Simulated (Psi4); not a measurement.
**GaNH3 (SMILES [NH2][GaH]) at UBLYP/def2-TZVP**

What is the vertical doublet–quartet gap of GaNH3 at UBLYP/def2-TZVP? 

The calculation is run with Psi4 1.11.

2 further runs of the same task are left out: 1 that didn't finish, 1 set aside as unsound or not needed.

## Step 1: The structure to begin with

GaNH3: 5 atoms, total charge 0, spin state doublet. As SMILES, `[NH2][GaH]`. The shape is that of a PBE0-D4/def2-TZVP optimisation. This is one conformer, not always the lowest.

Bond lengths: N1–Ga2 1.825 Å, N1–H3 1.008 Å, N1–H4 1.006 Å, Ga2–H5 1.594 Å. Angles: N1–Ga2–H5 116.9°, Ga2–N1–H3 123.8°, Ga2–N1–H4 124.3°, H3–N1–H4 111.9°.

## Step 2: Energy and forces at UBLYP/def2-TZVP

The input, job.inp:

```
memory 2200 MB

molecule {
  0 2
  N     -0.211900    -0.684000     0.064700
  Ga     0.815500     0.782900     0.417000
  H     -0.946800    -0.701300    -0.625100
  H     -0.115200    -1.569300     0.532000
  H      0.508200     2.097900    -0.430100
  symmetry c1
}

set reference uks
set puream true
set e_convergence 1e-09
set d_convergence 1e-08
set scf_type pk
set dft_radial_points 99
set dft_spherical_points 590
set maxiter 100

energy_value, wavefunction = gradient("blyp/def2-TZVP", return_wfn=True)
oeprop(wavefunction, "MAYER_INDICES", "WIBERG_LOWDIN_INDICES", "DIPOLE", title="BLYP")
```

Run with:

```
$ psi4 job.inp job.out -n 1
```

job.out:

```text
[...]
  Running in c1 symmetry.
[...]
  Nuclear repulsion =   95.419926874908640
[...]
  Multiplicity = 2
[...]
  Nalpha       = 21
  Nbeta        = 20
[...]
    Number of basis functions: 97
[...]
   @UKS iter   1: -1979.11922955973705   -9.28060e-01   3.55140e-02 DIIS/ADIIS
[...]
   @UKS iter  15: -1981.45591569982139   -3.86535e-12   7.57774e-09 DIIS
[...]
   @S^2 Observed:                7.521808694E-01
[...]
    Orbital Energies [Eh]
    ---------------------
    Alpha Occupied:
       1A   -371.038293     2A    -45.334627     3A    -40.188905
       4A    -40.187287     5A    -40.185425     6A    -13.984142
       7A     -5.243543     8A     -3.577413     9A     -3.572453
      10A     -3.568268    11A     -0.761954    12A     -0.715757
      13A     -0.714119    14A     -0.711058    15A     -0.710263
      16A     -0.697781    17A     -0.428522    18A     -0.403156
      19A     -0.296326    20A     -0.218213    21A     -0.161891
    Alpha Virtual:
      22A     -0.056695    23A     -0.000795    24A      0.055434
      25A      0.075427    26A      0.079960    27A      0.149824
[...]
  @UKS Final Energy: -1981.45591569982139
   => Energetics <=
    Nuclear Repulsion Energy =             95.4199268749086400
    One-Electron Energy =               -2949.9737596615104849
    Two-Electron Energy =                 956.1988630442755266
    DFT Exchange-Correlation Energy =     -83.1009459574951137
    Empirical Dispersion Energy =           0.0000000000000000
    VV10 Nonlocal Energy =                  0.0000000000000000
    Total Energy =                      -1981.4559156998213894
[...]
  -Total Gradient:
     Atom            X                  Y                   Z
    ------   -----------------  -----------------  -----------------
       1        0.002262414857     0.003422150360     0.000687245752
       2       -0.008622208392    -0.006649120060    -0.005366491882
       3        0.005999564208     0.000354240838     0.005534431010
       4       -0.000680291587     0.006790124392    -0.003510172579
       5        0.001040437823    -0.003916928570     0.002654692212
[...]
 Multipole Moments:
 ------------------------------------------------------------------------------------
     Multipole            Electronic (a.u.)      Nuclear  (a.u.)        Total (a.u.)
 ------------------------------------------------------------------------------------
 L = 1.  Multiply by 2.5417464519 to convert [e a0] to [Debye]
 Dipole X            :          3.3647453           -3.5661113           -0.2013660
 Dipole Y            :          2.9792346           -3.3622894           -0.3830549
 Dipole Z            :          1.9254687           -1.9542468           -0.0287781
 Magnitude           :                                                    0.4337136
[...]
```

Wall time 17 s (1 thread of AMD EPYC 9R45 (Zen 5), shared host); peak memory 1.1 GiB.

## Step 3: The quartet

The input, gah3n.py:

```python
import psi4

psi4.set_memory('2200 MB')
psi4.set_num_threads(1)
psi4.set_output_file('gah3n.out', False)

geom = psi4.geometry("""
0 4
N
Ga 1 1.825229
H 1 1.008068 2 123.79517
H 1 1.005722 3 111.8966 2 -179.99973
H 2 1.594126 1 116.86458 4 -179.93664
symmetry c1
no_reorient
no_com
""")

psi4.set_options({
    'basis': 'def2-TZVP',
    'reference': 'uks',
    'puream': True,
    'e_convergence': 1e-09,
    'd_convergence': 1e-08,
    'scf_type': 'pk',
    'dft_radial_points': 99,
    'dft_spherical_points': 590,
    'maxiter': 100,
})

E, wfn = psi4.gradient('BLYP', return_wfn=True)
psi4.oeprop(wfn, 'QUADRUPOLE', 'DIPOLE', 'MAYER_INDICES', title='BLYP')
print('gradient / Eh bohr^-1')
print(E.np.round(6))
print(f'energy = {wfn.energy():.10f} Eh')
```

Run with:

```
$ python gah3n.py
```

gah3n.out, cut to the lines that bear on the results:

```text
[...]
  Running in c1 symmetry.
[...]
  Nuclear repulsion =   95.419932275568016
[...]
  Multiplicity = 4
[...]
  Nalpha       = 22
  Nbeta        = 19
[...]
    Number of basis functions: 97
[...]
   @UKS iter   1: -1978.86108006519953   -6.69911e-01   3.60948e-02 DIIS/ADIIS
[...]
   @UKS iter  37: -1981.27485350052575   -1.52340e-11   1.89740e-09 DIIS
[...]
   @S^2 Observed:                3.753736974E+00
[...]
  @UKS Final Energy: -1981.27485350052575
   => Energetics <=
    Nuclear Repulsion Energy =             95.4199322755680157
    One-Electron Energy =               -2949.2375084650648205
    Two-Electron Energy =                 955.6033926046060287
    DFT Exchange-Correlation Energy =     -83.0606699156350459
    Empirical Dispersion Energy =           0.0000000000000000
    VV10 Nonlocal Energy =                  0.0000000000000000
    Total Energy =                      -1981.2748535005257509
[...]
  -Total Gradient:
     Atom            X                  Y                   Z
    ------   -----------------  -----------------  -----------------
       1       -0.011651297709    -0.004304050186     0.070319447031
       2       -0.000440215965     0.010173907578    -0.097781203436
       3        0.002711800070    -0.014666550226     0.014602069593
       4        0.006925835851     0.013775187352     0.010745345261
       5        0.002453977685    -0.004977905761     0.002115251250
[...]
 Multipole Moments:
 ------------------------------------------------------------------------------------
     Multipole            Electronic (a.u.)      Nuclear  (a.u.)        Total (a.u.)
 ------------------------------------------------------------------------------------
 L = 1.  Multiply by 2.5417464519 to convert [e a0] to [Debye]
 Dipole X            :          0.0389855           -0.0015462            0.0374393
 Dipole Y            :         -1.4187143            1.4022863           -0.0164280
 Dipole Z            :          2.8833140           -5.0867285           -2.2034145
 Magnitude           :                                                    2.2037938
 L = 2.  Multiply by 1.3450342976 to convert [e a0^2] to [Debye ang]
 Quadrupole XX       :        -22.8396910            0.0000088          -22.8396822
 Quadrupole XY       :          0.0499278           -0.0078942            0.0420336
[...]
```

On the terminal:

```text
gradient / Eh bohr^-1
[[-0.011651 -0.004304  0.070319]
 [-0.00044   0.010174 -0.097781]
 [ 0.002712 -0.014667  0.014602]
 [ 0.006926  0.013775  0.010745]
 [ 0.002454 -0.004978  0.002115]]
energy = -1981.2748535005 Eh
```

Run time: 32 s. Hardware: 1 thread of AMD EPYC 9R45 (Zen 5), shared host; peak memory 1.1 GiB.

## Step 4: Outcome

At UBLYP/def2-TZVP:

| quantity | value |
| --- | --- |
| doublet: total energy | -1981.45592 Eh |
| doublet: dipole moment | 1.10 D |
| doublet: HOMO energy (highest over α and β) | -4.41 eV |
| doublet: LUMO energy (lowest over α and β) | -3.31 eV |
| doublet: ⟨S²⟩ | 0.752 |
| doublet: largest force on an atom | 0.624 eV/Å |
| quartet: total energy | -1981.27485 Eh |
| quartet: dipole moment | 5.60 D |
| quartet: HOMO energy (highest over α and β) | -1.88 eV |
| quartet: ⟨S²⟩ | 3.754 |
| quartet: largest force on an atom | 5.055 eV/Å |
| vertical energy of the quartet above the doublet | 4.927 eV |

**Reading.** At this shape the quartet lies 4.93 eV (114 kcal/mol) above the doublet. The largest force (doublet) is 0.62 eV/Å: the shape isn't a stationary point for this species at this level.
